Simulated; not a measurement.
# Palladium, diamond under r²SCAN: from relaxation to bulk modulus

What does r²SCAN give for palladium in the diamond structure? We relax it, solve it on a dense k-mesh, switch on spin-orbit coupling, then scale the cell to 7 volumes from 88 to 112 % of the relaxed one and try a fit of the equation of state. The start is ferromagnetic. The k-meshes are 10×10×10 for the relaxation; 16×16×16 for the dense run; 10×10×10 for spin-orbit coupling; 11×11×11 for the volumes.

This is Pd in the diamond structure; at room conditions it is fcc.

Program: an electronic-structure code. Level of theory: DFT r2SCAN, plane waves (500 eV) with PAW, scalar-relativistic; the PAW data stem from PBE, with regenerated cores. These are calculated values, not measurements.

## (1) The system as given

The structure is cubic, space group Fd-3m (No. 227). The conventional cell has a = 5.416 Å, b = 5.416 Å, c = 5.416 Å, α = 90.00°, β = 90.00°, γ = 90.00°. Pd (site symmetry -43m) has 4 Pd at 2.35 Å as nearest neighbours.

Coordinates:

```cif
data_structure
_symmetry_space_group_name_H-M 'Fd-3m:1'
_symmetry_Int_Tables_number 227
_cell_length_a 5.4165
_cell_length_b 5.4165
_cell_length_c 5.4165
_cell_angle_alpha 90.000
_cell_angle_beta 90.000
_cell_angle_gamma 90.000
_cell_volume 158.91
loop_
_atom_site_label
_atom_site_type_symbol
_atom_site_symmetry_multiplicity
_atom_site_Wyckoff_symbol
_atom_site_fract_x
_atom_site_fract_y
_atom_site_fract_z
_atom_site_occupancy
Pd1 Pd 8 b 0.75000 0.75000 0.75000 1
```

The atoms start with moments of +0.5 ×2 μB.

## (2) Relaxation of the cell

The input, input.yaml:

```yaml
crystal:
  lattice:
    - [0.0, 2.7082278367, 2.7082278367]
    - [2.7082278367, 0.0, 2.7082278367]
    - [2.7082278367, 2.7082278367, 0.0]
  atoms:
    - { symbol: Pd, position: [0.125, 0.125, 0.125], spin: 0.5 }
    - { symbol: Pd, position: [0.875, 0.875, 0.875], spin: 0.5 }
hamiltonian:
  xc: r2scan
  pseudopotentials:
    kind: paw
    paw:
      Pd: "pseudopotentials/Pd.paw"
basis:
  ecutwfc: 500
  fft_grid_basis: typed
kpoints:
  mp_grid: { grid: [10, 10, 10], shift: [0, 0, 0] }
magnetization:
  spin_polarized: true
scf:
  occupations: { method: fermi_dirac, width: 0.05 }
relax:
  max_steps: 60
  f_tol: 0.01
  cell: {}
```

Launch:

```
$ dft run input.yaml --threads 1 --pin off --max-ram 3584MiB --backend cpu --events-out ev --progress --plain --runs-dir out
```

The log of the run:

```text
Engine: dft, x86_64-unknown-linux-gnu
Pseudopotentials: kind: paw
Pseudopotential: Pd, paw, valence charge 18, recommended cutoff 500 eV (meta_gga), <dir>
Functional definition: r2SCAN
  parameter k0 = 0.174
  parameter k1 = 0.065
  parameter a1 = 4.9479
  exchange = r2scan_x(k0 = k0, k1 = k1, a1 = a1)
  correlation = r2scan_c
Crystal: 2 atoms, lattice volume = 39.727 Å³
Basis set: ecut = 500 eV, 965 PW (Γ), exchange–correlation on 120×120×120 points (64 copies of the dense FFT grid, shifted against one another)
Bands: 23, of which v1, the nominal top of the filled ones, is band 18 counted from 1 (17 counted from 0)
Symmetry: 48 space group operations
Space group: Fd-3m (ITA 227), of the structure as read, at distance tolerance 3.4e-5 Å
Magnetic group: BNS 227.128 (UNI 1630), of the structure as read, at distance tolerance 3.4e-5 Å
k-points: 47 of 1000
Non-local potential: Pd, projectors of the file, l = 0: 2, l = 1: 2, l = 2: 2, l = 3: 1
PAW form: soft (Blöchl's): semilocal exchange-correlation on the pseudo side does not see the compensation charge
PAW frozen core: Pd, regenerated for the run's functional (the file was generated under x = pbe(κ = 0.804, μ = 0.2195149727645171), c = pbe(β = 0.06672455060314922))
PAW one-centre angular grid: Pd, 590 points (default); XC on 160 Gauss nodes
Initial density: superposition of atomic densities (chi_scale 0.1, normalization cell)
Starting moments: Σ|m| = 1 μB on 2 of 2 sites
Initial wavefunctions: pseudopotential atomic-orbital guess
Functional: x = r2scan, c = r2scan; τ floored in thin density (d = 2e-4 eV/Å³)
SCF iter   1: F=—  HF=-13970.055103 eV  |F-HF|=—  |Δ(HF+E_count)|=         —  Δρ=5.94e-2 (↑5.64e-2 ↓5.94e-2)  dr2=6.35e0  dr2_τ=2.36e-2  dr2_m=5.36e-3  M=1.017 μB ∫|m|=1.026 μB  β_m=1.00  ethr=3.10e-3  ⟨swp⟩=5.6  Hψ=9012  notcnv=0
preconditioner: auto → none  [metal: Δε(μ)=0.025 eV  Ē_g=8.735 eV  σ=0.050 eV  W_gap=0.13  n_scr=14 (ndim 8)  ℏωp=26.3 eV  f_vac=0.153  D(μ)=4.07/eV (n_scr^D=58)  sad-step TF]
SCF iter   2: F=—  HF=-13969.043974 eV  |F-HF|=—  |Δ(HF+E_count)|=    1.01e0  Δρ=3.73e-2 (↑2.62e-2 ↓3.73e-2)  dr2=2.04e0  dr2_τ=2.01e-2  dr2_m=1.44e-2  M=1.196 μB ∫|m|=1.221 μB  β_m=1.00  ethr=3.10e-3  ⟨swp⟩=2.6  Hψ=4523  notcnv=0  defer=8  κ⁻¹=1.0e0(r=1)
preconditioner: auto → Kerker (q_TF=auto, 2.684 Å⁻¹)  [metal: Δε(μ)=0.003 eV  Ē_g=8.991 eV  σ=0.050 eV  W_gap=0.01  n_scr=14 (ndim 8)  ℏωp=26.3 eV  f_vac=0.146  D(μ)=2.85/eV (n_scr^D=26)]
spin=Collinear: Kerker preconditioning applied to the charge; magnetization (m = ρ↑ − ρ↓) channel mixes plain (no charge-response kernel on spin).
SCF iter   3: F=—  HF=-13968.675344 eV  |F-HF|=—  |Δ(HF+E_count)|=   3.69e-1  Δρ=1.13e-2 (↑1.11e-2 ↓1.13e-2)  dr2=1.20e-1  dr2_τ=9.79e-3  dr2_m=1.05e-3  M=1.107 μB ∫|m|=1.164 μB  β_m=0.30  ethr=3.10e-3  ⟨swp⟩=2.8  Hψ=3714  notcnv=0  defer=8  κ⁻¹=1.8e-3(r=2)
SCF iter   4: F=—  HF=-13968.708757 eV  |F-HF|=—  |Δ(HF+E_count)|=   3.34e-2  Δρ=3.41e-3 (↑3.41e-3 ↓2.23e-3)  dr2=1.43e-2  dr2_τ=4.46e-4  dr2_m=5.69e-4  M=1.104 μB ∫|m|=1.164 μB  β_m=0.30  ethr=3.33e-4  ⟨swp⟩=2.5  Hψ=4645  notcnv=0  defer=10  κ⁻¹=3.6e-5(r=3)
SCF iter   5: F=—  HF=-13968.710989 eV  |F-HF|=—  |Δ(HF+E_count)|=   2.23e-3  Δρ=2.74e-3 (↑2.74e-3 ↓2.64e-3)  dr2=4.43e-3  dr2_τ=1.60e-4  dr2_m=4.80e-4  M=1.090 μB ∫|m|=1.154 μB  β_m=0.30  ethr=3.97e-5  ⟨swp⟩=2.1  Hψ=3487  notcnv=0  defer=11  κ⁻¹=3.6e-5(r=4)
SCF iter   6: F=—  HF=-13968.714930 eV  |F-HF|=—  |Δ(HF+E_count)|=   3.94e-3  Δρ=1.15e-3 (↑9.89e-4 ↓1.15e-3)  dr2=6.77e-4  dr2_τ=2.15e-5  dr2_m=2.18e-4  M=1.091 μB ∫|m|=1.156 μB  β_m=1.00  ethr=1.23e-5  ⟨swp⟩=2.2  Hψ=3637  notcnv=0  defer=11  κ⁻¹=3.2e-7(r=5)
SCF iter   7: F=—  HF=-13968.716542 eV  |F-HF|=—  |Δ(HF+E_count)|=   1.61e-3  Δρ=1.04e-3 (↑7.84e-4 ↓1.04e-3)  dr2=2.28e-3  dr2_τ=1.77e-5  dr2_m=1.69e-5  M=1.092 μB ∫|m|=1.162 μB  β_m=1.00  ethr=1.88e-6  ⟨swp⟩=2.0  Hψ=4293  notcnv=0  defer=11  κ⁻¹=5.6e-8(r=6)
SCF iter   8: F=—  HF=-13968.716512 eV  |F-HF|=—  |Δ(HF+E_count)|=   3.00e-5  Δρ=2.16e-4 (↑1.99e-4 ↓2.16e-4)  dr2=7.35e-5  dr2_τ=3.58e-6  dr2_m=1.19e-6  M=1.090 μB ∫|m|=1.162 μB  β_m=0.30  ethr=1.88e-6  ⟨swp⟩=2.0  Hψ=3132  notcnv=0  defer=11  κ⁻¹=2.2e-8(r=7)
SCF iter   9: F=—  HF=-13968.716686 eV  |F-HF|=—  |Δ(HF+E_count)|=   1.74e-4  Δρ=2.75e-4 (↑1.97e-4 ↓2.75e-4)  dr2=7.40e-5  dr2_τ=5.24e-7  dr2_m=1.07e-6  M=1.091 μB ∫|m|=1.163 μB  β_m=1.00  ethr=2.04e-7  ⟨swp⟩=2.5  Hψ=3853  notcnv=0  defer=11  κ⁻¹=5.0e-9(r=8)
SCF iter  10: F=—  HF=-13968.716733 eV  |F-HF|=—  |Δ(HF+E_count)|=   4.70e-5  Δρ=6.57e-5 (↑6.57e-5 ↓3.33e-5)  dr2=3.18e-6  dr2_τ=5.31e-7  dr2_m=1.62e-7  M=1.091 μB ∫|m|=1.163 μB  β_m=1.20  ethr=2.04e-7  ⟨swp⟩=2.0  Hψ=3656  notcnv=0  defer=11
Mixer restart at iter 10: flushing history
spin-set hold released at iteration 10 (settled: charge residual and site-moment steps within their bounds): the magnetisation degrees of freedom join the quasi-Newton model from the next iteration; the mixer history was flushed
SCF iter  11: F=—  HF=-13968.716764 eV  |F-HF|=—  |Δ(HF+E_count)|=   3.18e-5  Δρ=4.19e-5 (↑4.19e-5 ↓2.16e-5)  dr2=2.68e-7  dr2_τ=3.26e-8  dr2_m=3.18e-7  M=1.091 μB ∫|m|=1.164 μB  β_m=1.20  ethr=8.84e-9  ⟨swp⟩=2.0  Hψ=3139  notcnv=0  defer=11  κ⁻¹=1.0e0(r=1)
SCF iter  12: F=—  HF=-13968.716782 eV  |F-HF|=—  |Δ(HF+E_count)|=   1.76e-5  Δρ=2.33e-5 (↑2.33e-5 ↓1.99e-5)  dr2=1.04e-7  dr2_τ=1.51e-8  dr2_m=1.37e-7  M=1.092 μB ∫|m|=1.165 μB  β_m=1.20  ethr=2.78e-10  ⟨swp⟩=4.0  Hψ=6913  notcnv=0  κ⁻¹=5.0e-2(r=2)
SCF iter  13: F=—  HF=-13968.716796 eV  |F-HF|=—  |Δ(HF+E_count)|=   1.39e-5  Δρ=1.82e-5 (↑1.29e-5 ↓1.82e-5)  dr2=1.32e-7  dr2_τ=5.04e-9  dr2_m=6.37e-8  M=1.093 μB ∫|m|=1.166 μB  β_m=1.20  ethr=2.78e-10  ⟨swp⟩=4.0  Hψ=6925  notcnv=0  κ⁻¹=1.6e-3(r=3)
SCF iter  14: F=—  HF=-13968.716804 eV  |F-HF|=—  |Δ(HF+E_count)|=   8.58e-6  Δρ=6.19e-6 (↑4.91e-6 ↓6.19e-6)  dr2=5.50e-8  dr2_τ=2.65e-10  dr2_m=2.50e-9  M=1.094 μB ∫|m|=1.167 μB  β_m=1.20  ethr=2.78e-10  ⟨swp⟩=2.5  Hψ=7787  notcnv=0  κ⁻¹=7.3e-4(r=4)
SCF iter  15: F=-13968.716805 eV  HF=-13968.716805 eV  |F-HF|=1.05e-8  |Δ(HF+E_count)|=   2.84e-7  Δρ=4.11e-6 (↑4.11e-6 ↓4.04e-6)  dr2=2.57e-8  dr2_τ=1.86e-10  dr2_m=1.32e-10  M=1.094 μB ∫|m|=1.167 μB  ethr=1.53e-10  ⟨swp⟩=4.0  Hψ=6423  notcnv=0
SCF 1 converged in 15 iterations: F = -13968.716805 eV  dr2 = 2.57e-8
relax step   1: F+E_penalty+E_count = -13968.71680467 eV  Δ(F+E_penalty+E_count) = +0.000e0 eV  max|allowed force component| = 1.850e-17 eV/Å  Δτ_max = 0.0000 Å  P = +21.447 GPa  Ω = 39.727 Å³  (15 SCF iters, dr2 threshold 1.00e-7 eV, accepted)
[... 21 lines left out ...]
relax step   2: F+E_penalty+E_count = -13969.11085806 eV  Δ(F+E_penalty+E_count) = -3.941e-1 eV  max|allowed force component| = 1.272e-16 eV/Å  Δτ_max = 0.0000 Å  P = +2.333 GPa  Ω = 45.825 Å³  energy of the carried Pulay correction = -7.565e-3 eV  (12 SCF iters, dr2 threshold 2.00e-7 eV, accepted)
[... 15 lines left out ...]
relax step   3: F+E_penalty+E_count = -13969.11806498 eV  Δ(F+E_penalty+E_count) = -7.207e-3 eV  max|allowed force component| = 1.480e-16 eV/Å  Δτ_max = 0.0000 Å  P = +0.709 GPa  Ω = 46.699 Å³  energy of the carried Pulay correction = -8.562e-3 eV  (9 SCF iters, dr2 threshold 2.00e-7 eV, accepted)
[... 13 lines left out ...]
relax step   4: F+E_penalty+E_count = -13969.11853852 eV  Δ(F+E_penalty+E_count) = -4.735e-4 eV  max|allowed force component| = 8.558e-17 eV/Å  Δτ_max = 0.0000 Å  P = +0.043 GPa  Ω = 47.091 Å³  energy of the carried Pulay correction = -9.003e-3 eV  (8 SCF iters, dr2 threshold 2.00e-7 eV, accepted)
[... 17 lines left out ...]
relax step   5: F+E_penalty+E_count = -13969.12951823 eV  Δ(F+E_penalty+E_count) = -1.098e-2 eV  max|allowed force component| = 7.864e-17 eV/Å  Δτ_max = 0.0000 Å  P = +0.098 GPa  Ω = 47.091 Å³  stress off target by 9.83e-2 GPa  SCF on the basis re-selected at this cell (its energy is not comparable with the rows above)  (12 SCF iters)
[... 12 lines left out ...]
relax step   6: F+E_penalty+E_count = -13969.12947068 eV  Δ(F+E_penalty+E_count) = +4.755e-5 eV  max|allowed force component| = 1.180e-16 eV/Å  Δτ_max = 0.0000 Å  P = +0.001 GPa  Ω = 47.150 Å³  energy of the carried Pulay correction = -6.570e-5 eV  (6 SCF iters, dr2 threshold 2.42e-8 eV, accepted)
[... 11 lines left out ...]
relax step   7: F+E_penalty+E_count = -13969.12954218 eV  Δ(F+E_penalty+E_count) = -7.150e-5 eV  max|allowed force component| = 1.388e-16 eV/Å  Δτ_max = 0.0000 Å  P = +0.002 GPa  Ω = 47.150 Å³  stress off target by 1.96e-3 GPa  SCF on the basis re-selected at this cell (its energy is not comparable with the rows above)  (7 SCF iters)
basis re-selected at this cell: Δ(F+E_penalty+E_count) = -7.150e-5 eV, ΔP = +0.001 GPa vs the last step (what re-selecting the basis moved, of the pressure what is left beyond the Pulay correction that the steps carried, after the strain that the cell walked since its last selection, with what the two solves' SCF thresholds leave and, on support functions, any second-order correction that the steps lacked; it is no measure of the basis error at this ecutwfc). This SCF's stress stands 1.96e-3 GPa from its target on what of the cell is left free (relax.cell.stress_tol is 5.00e-2 GPa) and its largest allowed force component is 1.39e-16 eV/Å (relax.f_tol is 1.00e-2 eV/Å): within both
SCF converged after 7 iterations
Stability not checked: this state was not tested for a lower state beside it, because the mixer in use, unlike msr1, does not test its closes by its own steps (another_mixer; see scf.mixing.algorithm and scf.lower_state_search)
Magnetization: 1.0163 μB (18.5082 up, 17.4918 down)
Absolute magnetization: 1.1036 μB (∫|ρ↑−ρ↓|, with the PAW one-centre terms)
Spin contamination: 0.0107 ħ² per cell (⟨S²⟩ above its minimum at these occupations)
Per-site moments (μB) at R_I (Å): [(0.5102533458833091, 1.0243251391781876), (0.5102533458833094, 1.0243251391781876)]
Free energy (F): -13969.129542 eV
Harris-Foulkes:  -13969.129542 eV  (|F-HF|=3.64e-12)
Internal energy: -13969.097624 eV  (E = F + TS)
E sigma→0 (E₀):  -13969.113583 eV
Entropy (-TS):   -0.031918 eV (-15.959 meV/atom)
Fermi energy:    10.536230 eV
--- Per-component energies (eV) ---
  E_band       = -633.430009
  E_kinetic    = 1030.690033
  E_local      = -5404.115635  (includes V_loc(G=0)·N_el)
  E_nonlocal   = 437.107829
  E_hartree    = 2214.002922
  E_xc         = -317.601491
  E_vxc        = -461.115918  (∫ρ·V_xc dr)
  E_paw        = -7545.854667  (= ΣΔE_a)
  E_vpaw       = -698.365808  (= ΣTr[D̂ρ^β])
  E_aug_tail   = 0.000226  (compensation charges beyond the density's cutoff)
  E_vtau       = 34.363535  (kinetic-family band-sum trace: ∫τ·v_τ [+ j·A + Jᵃ·Aᵃ] dr)
  E_ewald      = -4382.422668
  E_core_change = -0.904173  (= ΣΔE_core)
  E_smearing   = -0.031918  (= −TS)
  E_closure    = 0.000000  (closes the sum)
  Σ components = -13969.129542   (vs F -13969.129542, Δ=0.00e0)
--- Forces (eV/Å), atoms counted from 1 ---
  atom   1  Pd    -0.00000000     0.00000000     0.00000000
  atom   2  Pd     0.00000000    -0.00000000    -0.00000000
  max |Σ_I F_I| component: 2.31e-17 eV/Å
--- Stress (GPa, compression-positive) ---
        0.001964      -0.000000      -0.000000
       -0.000000       0.001964       0.000000
       -0.000000       0.000000       0.001964
  P = ⅓ Tr σ = 0.0020 GPa (0.020 kbar)
--- Relaxed structure (5 steps of the walk, 5 accepted, 2 SCFs on fresh bases) ---
  F+E_penalty+E_count = -13969.12954218 eV   max|allowed force component| = 1.388e-16 eV/Å   (the final SCF, on the basis selected at the relaxed cell)
  cell:  # Å, volume = 47.1498 Å³
    - [2.0811421089338917e-33, 2.8673667628714057, 2.8673667628714057]
    - [2.8673667628714057, -9.999678557038587e-34, 2.8673667628714057]
    - [2.8673667628714057, 2.8673667628714057, -4.34698926556405e-34]
  atoms:
    - { symbol: Pd, position: [0.12499999999999999, 0.12499999999999999, 0.12499999999999999] }
    - { symbol: Pd, position: [0.875, 0.875, 0.875] }
```

Run time: 2 min. Hardware: 1 thread of Intel Xeon Platinum 8259CL at 2.50GHz (Skylake/Cascade Lake), shared host; peak memory 0.63 GiB.

Relaxation path:

```csv
step,energy change (meV/atom),largest force (eV/Å),pressure (GPa),volume (Å³/atom)
1,0.00,0.0000,21.45,19.863
2,-197.03,0.0000,2.33,22.912
3,-200.63,0.0000,0.71,23.349
4,-200.87,0.0000,0.04,23.546
5,-206.36,0.0000,0.10,23.546
6,-206.33,0.0000,0.00,23.575
7,-206.37,0.0000,0.00,23.575
```

Steps that repeat a cell are solved on a basis chosen anew, so their changes of energy are no gain of the relaxation.

Changes in the cell that was computed:

|  | before | after | change |
| --- | --- | --- | --- |
| a (Å) | 3.830 | 4.055 | +5.9 % |
| b (Å) | 3.830 | 4.055 | +5.9 % |
| c (Å) | 3.830 | 4.055 | +5.9 % |
| volume (Å³/atom) | 19.863 | 23.575 | +18.7 % |
| shortest distance (Å) | 2.345 | 2.483 | +5.9 % |
| space group (spins left aside) | Fd-3m | Fd-3m | same |

## (3) Single point on a dense mesh

The input, input.yaml:

```yaml
crystal:
  lattice:
    - [0.0, 2.8673667629, 2.8673667629]
    - [2.8673667629, 0.0, 2.8673667629]
    - [2.8673667629, 2.8673667629, 0.0]
  atoms:
    - { symbol: Pd, position: [0.125, 0.125, 0.125], spin: 0.51 }
    - { symbol: Pd, position: [0.875, 0.875, 0.875], spin: 0.51 }
hamiltonian:
  xc: r2scan
  pseudopotentials:
    kind: paw
    paw:
      Pd: "pseudopotentials/Pd.paw"
basis:
  ecutwfc: 500
  fft_grid_basis: typed
kpoints:
  mp_grid: { grid: [16, 16, 16], shift: [0, 0, 0] }
magnetization:
  spin_polarized: true
scf:
  occupations: { method: fermi_dirac, width: 0.05 }
```

Launch:

```
$ dft run input.yaml --threads 1 --pin off --max-ram 3584MiB --backend cpu --events-out ev --progress --plain --runs-dir out
```

The log of the run, cut to the lines that bear on the results:

```text
[...]
Pseudopotentials: kind: paw
Pseudopotential: Pd, paw, valence charge 18, recommended cutoff 500 eV (meta_gga), <dir>
Functional definition: r2SCAN
[...]
Crystal: 2 atoms, lattice volume = 47.150 Å³
Basis set: ecut = 500 eV, 1243 PW (Γ), exchange–correlation on 120×120×120 points (64 copies of the dense FFT grid, shifted against one another)
Bands: 23, of which v1, the nominal top of the filled ones, is band 18 counted from 1 (17 counted from 0)
Symmetry: 48 space group operations
Space group: Fd-3m (ITA 227), of the structure as read, at distance tolerance 3.6e-5 Å
Magnetic group: BNS 227.128 (UNI 1630), of the structure as read, at distance tolerance 3.6e-5 Å
k-points: 145 of 4096
[...]
Starting moments: Σ|m| = 1.02 μB on 2 of 2 sites
[...]
SCF iter  15: F=-13969.127892 eV  HF=-13969.127892 eV  |F-HF|=3.84e-8  |Δ(HF+E_count)|=   7.50e-7  Δρ=3.02e-6 (↑1.99e-6 ↓3.02e-6)  dr2=1.88e-9  dr2_τ=7.03e-11  dr2_m=8.93e-10  M=1.045 μB ∫|m|=1.121 μB  ethr=2.92e-11  ⟨swp⟩=3.0  Hψ=18453  notcnv=0
[...]
this state was not tested for a lower state beside it, because the mixer in use, unlike msr1, does not test its closes by its own steps (another_mixer; see scf.mixing.algorithm and scf.lower_state_search)
SCF converged after 15 iterations
Magnetization: 1.0446 μB (18.5223 up, 17.4777 down)
Absolute magnetization: 1.1207 μB (∫|ρ↑−ρ↓|, with the PAW one-centre terms)
Spin contamination: 0.0098 ħ² per cell (⟨S²⟩ above its minimum at these occupations)
Per-site moments (μB) at R_I (Å): [(0.5195348682607944, 1.024325139188402), (0.5195348682607946, 1.024325139188402)]
Free energy (F): -13969.127892 eV
[...]
E sigma→0 (E₀):  -13969.112011 eV
Entropy (-TS):   -0.031761 eV (-15.880 meV/atom)
Fermi energy:    10.534781 eV
[...]
```

Wall time 73 s (1 thread of Intel Xeon Platinum 8259CL at 2.50GHz (Skylake/Cascade Lake), shared host); peak memory 0.71 GiB.

## (4) A two-component run at the same geometry

The input, input.yaml:

```yaml
crystal:
  lattice:
    - [0.0, 2.8673667629, 2.8673667629]
    - [2.8673667629, 0.0, 2.8673667629]
    - [2.8673667629, 2.8673667629, 0.0]
  atoms:
    - { symbol: Pd, position: [0.125, 0.125, 0.125], spin: 0.52, spin_axis: [0, 0, 1] }
    - { symbol: Pd, position: [0.875, 0.875, 0.875], spin: 0.52, spin_axis: [0, 0, 1] }
hamiltonian:
  xc: r2scan
  pseudopotentials:
    kind: paw_fr
    paw:
      Pd: "pseudopotentials/Pd.paw"
basis:
  ecutwfc: 500
  fft_grid_basis: typed
kpoints:
  mp_grid: { grid: [10, 10, 10], shift: [0, 0, 0] }
magnetization:
  noncollinear: true
  spin_orbit: true
scf:
  occupations: { method: fermi_dirac, width: 0.05 }
```

Launch:

```
$ dft run input.yaml --threads 1 --pin off --max-ram 3584MiB --backend cpu --events-out ev --progress --plain --runs-dir out
```

The log of the run, cut to the lines that bear on the results:

```text
[...]
Pseudopotentials: kind: paw_fr
Pseudopotential: Pd, paw_fr, valence charge 18, recommended cutoff 500 eV (meta_gga), <dir>
Functional definition: r2SCAN
[...]
Crystal: 2 atoms, lattice volume = 47.150 Å³
Basis set: ecut = 500 eV, 1243 PW (Γ), exchange–correlation on 120×120×120 points (64 copies of the dense FFT grid, shifted against one another)
Bands: 44, of which v1, the nominal top of the filled ones, is band 36 counted from 1 (35 counted from 0)
Symmetry: 8 space group operations + 8 with time reversal
Magnetic group: BNS 141.557 (UNI 1217), of the structure as read, at distance tolerance 3.6e-5 Å
k-points: 102 of 1000 (time reversal used)
Projection manifold: j_resolved (fully-relativistic pseudo-atomic orbitals)
[...]
Starting moments: Σ|m| = 1.04 μB on 2 of 2 sites
[...]
SCF iter  11: F=-13954.579957 eV  HF=-13954.579957 eV  |F-HF|=1.53e-7  |Δ(HF+E_count)|=   4.79e-7  Δρ=5.02e-6  dr2=3.12e-9  dr2_τ=2.50e-10  dr2_m=8.33e-10  ethr=1.64e-10  |M|=9.94e-1 ∫|m|=1.08e0 μB  |m|>n=0.0e0 m-floor=0.0e0 τ_xc=1.5e-3  ⟨swp⟩=3.0  Hψ=9408  notcnv=0
[...]
SCF converged after 11 iterations
Stability not checked: this state was not tested for a lower state beside it, because the mixer in use, unlike msr1, does not test its closes by its own steps (another_mixer; see scf.mixing.algorithm and scf.lower_state_search)
Magnetization: |M| = 0.9938 μB,  M = (-0.0000, +0.0000, +0.9938) μB
Absolute magnetization: 1.0807 μB (∫|m|, with the PAW one-centre terms)
  site 0: m = (-0.0000, -0.0000, +0.4994) μB, |m| = 0.4994 μB  (R = 1.02 Å)
  site 1: m = (-0.0000, +0.0000, +0.4994) μB, |m| = 0.4994 μB  (R = 1.02 Å)
Free energy (F): -13954.579957 eV
[...]
E sigma→0 (E₀):  -13954.564104 eV
Entropy (-TS):   -0.031708 eV (-15.854 meV/atom)
Fermi energy:    10.540938 eV
[...]
```

It took 2.4 min on 1 thread of Intel Xeon Platinum 8259CL at 2.50GHz (Skylake/Cascade Lake), shared host; peak memory 0.88 GiB.

Side by side:

```csv
,scalar-relativistic,with spin-orbit coupling
k-mesh,16×16×16,10×10×10
gap on the mesh,none (levels filled in part),none (levels filled in part)
magnetic state,ferromagnetic,ferromagnetic
```

The meshes differ, so small differences between the columns need not come from spin-orbit coupling.

[end of part 1 of 2]
